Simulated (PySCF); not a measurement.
# MnCl₂: relaxation and vibrations of the sextet

Where does sextet MnCl₂ go from a bent start, is the end point a minimum, and what are its modes, charges and moments?

The runs use PySCF 2.14.0; B3LYP, basis Mn def2-SVP, Cl def2-SVP, no relativity, density fitting.

### 1 Where the work starts

3 atoms, charge 0, spin multiplicity 6.

Bond lengths: Mn1–Cl2 2.180 Å, Mn1–Cl3 2.180 Å. Angles: Cl2–Mn1–Cl3 110.0°.

Coordinates in bohr (charge 0 multiplicity 6):
```
Mn    0.0000    0.0000   -1.3234
Cl    3.3747    0.0000    1.0395
Cl   -3.3747    0.0000    1.0395
```

### 2 Relaxing the sextet from the bent start

The steps below are one call of a driver around PySCF. For each, scf.py gives the equivalent set-up of the SCF; relaxations use the driver's own optimiser. Before each start the driver seeks the lowest SCF state from one or more starting densities and follows internal instabilities, so scf.py alone need not reach the same state.

The program finds C2v symmetry in the start, which this walk keeps. The walk stops when the largest gradient is under 0.0003 Eh/bohr and the energy has settled too.

The input, scf.py:

```python
from pyscf import gto, scf, dft
mol = gto.M(atom='''
Mn     0.000000     0.000000    -0.700297
Cl     1.785800    -0.000000     0.550103
Cl    -1.785800     0.000000     0.550103''',
    basis={'Mn': 'def2-SVP', 'Cl': 'def2-SVP'},
    charge=0, spin=5)
mf = dft.UKS(mol, xc='B3LYP')
mf.grids.atom_grid = (50, 194)
aux = {'Mn': 'def2-universal-JKFIT', 'Cl': 'def2-universal-JKFIT'}
mf = mf.density_fit(auxbasis=aux)
mf.kernel()
```

Steps of the walk:

```
step   energy (Eh)  change (kJ/mol)  largest symmetric gradient (Eh/bohr)
   0  -2071.120903             0.00                               0.01308
   1  -2071.127075           -16.21                               0.01366
   2  -2071.136566           -41.13                               0.01721
   3  -2071.139190           -48.01                               0.01558
   4  -2071.141448           -53.94                               0.01133
   5  -2071.144246           -61.29                               0.00398
   6  -2071.145071           -63.45                               0.00413
   7  -2071.145395           -64.31                               0.00158
   8  -2071.145434           -64.41                               0.00017
   9  -2071.145435           -64.41                               0.00025
```

The walk ran for 8.5 s (4 threads, shared host).

After 9 steps and 64.4 kJ/mol it ends at D∞h: Mn–Cl 2.192 Å (×2); Cl–Mn–Cl 179.7°.

### 3 Frequencies

The point is checked on the finer grid, and tightened if its gradient asks for it. The Hessian and the dipole derivatives come from central differences of analytic gradients, with steps of 0.01 bohr.

scf.py: that of step 2 with these lines changed.

```diff
@@ -3,3 +3,3 @@
-Mn     0.000000     0.000000    -0.700297
-Cl     1.785800    -0.000000     0.550103
-Cl    -1.785800     0.000000     0.550103''',
+Mn     0.000000     0.000000     0.000000
+Cl     2.191170     0.000000     0.000000
+Cl    -2.191170     0.000000     0.000000''',
@@ -9 +9 @@
-mf.grids.atom_grid = (50, 194)
+mf.grids.atom_grid = (75, 302)
```

This SCF starts from the last density.

Log of the central SCF (cycles and frontier levels):

```text
init E= -2071.14531547373
[... the frontier-level lines of each cycle are left out ...]
cycle= 1 E= -2071.14531547364  delta_E= 9.14e-11  |g|= 1.54e-05  |ddm|= 2.45e-05
cycle= 2 E= -2071.1453154733  delta_E= 3.35e-10  |g|= 2.92e-05  |ddm|= 4.62e-05
cycle= 3 E= -2071.14531547376  delta_E= -4.58e-10  |g|= 1.56e-07  |ddm|= 3.01e-05
cycle= 4 E= -2071.14531547376  delta_E= 2.27e-12  |g|= 4.95e-08  |ddm|= 2.25e-07
Extra cycle  E= -2071.14531547377  delta_E= -8.64e-12  |g|= 5.36e-08  |ddm|= 1.57e-07
converged SCF energy = -2071.14531547377  <S^2> = 8.7614003  2S+1 = 6.0037989
```

The whole step took 8.7 s.

Geometry: D∞h; Mn–Cl 2.191 Å (×2); Cl–Mn–Cl 180.0°.

Modes, for the most abundant isotopes:

```json
{"symmetry": "πu", "ω (cm⁻¹)": "66", "IR (km/mol)": "46.9", "μ (u)": "43.91"}
{"symmetry": "σg+", "ω (cm⁻¹)": "333", "IR (km/mol)": "0.0", "μ (u)": "34.97"}
{"symmetry": "σu+", "ω (cm⁻¹)": "489", "IR (km/mol)": "141", "μ (u)": "43.91"}
```

No imaginary mode, so this is a minimum.

Properties at this point:

- Dipole moment: 0.00 D
- Highest occupied level: -7.80 eV
- Lowest empty level: -3.45 eV
- Rotational constants: 0.0502 cm⁻¹
- Zero-point energy: 5.7 kJ/mol
- Principal polarisabilities: 24.2, 24.2, 64.0 bohr³
- Atomisation energy without zero-point energy: 751 kJ/mol
- Principal traceless quadrupole moments about the centre of mass: -15.91, 7.96, 7.96 D Å
- Entropy at 298.15 K and 1 bar (electronic part: spin only): 299.5 J/(mol K)
- Heat capacity Cp at 298.15 K: 57.7 J/(mol K)
- Enthalpy at 298.15 K above 0 K: 14.49 kJ/mol
- Rotational symmetry number: 2
- Spin squared ⟨S²⟩: 8.761

Populations by atom (charges in e):

```json
{"atom": "Mn1", "Mulliken": "0.72", "Löwdin": "0.46", "polar tensor": "1.28", "spin (Mulliken)": "4.93", "Mayer order to Mn1": "–"}
{"atom": "Cl2,3", "Mulliken": "-0.36", "Löwdin": "-0.23", "polar tensor": "-0.64", "spin (Mulliken)": "0.04", "Mayer order to Mn1": "1.05"}
```

Outer orbital energies (eV). α occupied: -10.83, -10.83, -9.08, -8.74, -8.58, -8.58, -7.80, -7.80; empty: -1.18, 0.37, 0.37, 2.00. β occupied: -21.32, -21.08, -10.27, -9.06, -8.59, -8.59, -8.38, -8.38; empty: -3.45, -2.52, -2.52, -2.26.

Mulliken populations on Mn1: s 6.55, p 12.50, d 5.23, f 0.00.

### 4 Outcome

```
                                          quantity                                value
                                           minimum                          sextet, D∞h
                                          geometry  Mn–Cl 2.191 Å (×2); Cl–Mn–Cl 180.0°
                                wavenumbers (cm⁻¹)        66 (πu), 333 (σg+), 489 (σu+)
                                     dipole moment                               0.00 D
highest occupied, lowest empty level (either spin)                      -7.80, -3.45 eV
                        polar-tensor charge of Mn1                              +1.28 e
                                 zero-point energy                           5.7 kJ/mol
                               entropy at 298.15 K                      299.5 J/(mol K)
         atomisation energy (no zero-point energy)                           751 kJ/mol
                                              ⟨S²⟩                                8.761
```

The bent start (C2v) ends in a minimum of D∞h symmetry. The strongest infrared band lies at 489 cm⁻¹ (σu+, stretch). The dipole vanishes although Mn1 carries +1.3 e by the polar tensor: the bond dipoles cancel. Most of the spin sits on Mn1 (Mulliken spin 4.93, against 5 for the whole molecule). Only this shape and spin were tried, so other structures or states may lie lower. Take wavenumbers under 90 cm⁻¹ as rough. One determinant may miss the lowest occupation of an open d or f shell.

The search up to here took 28 s.
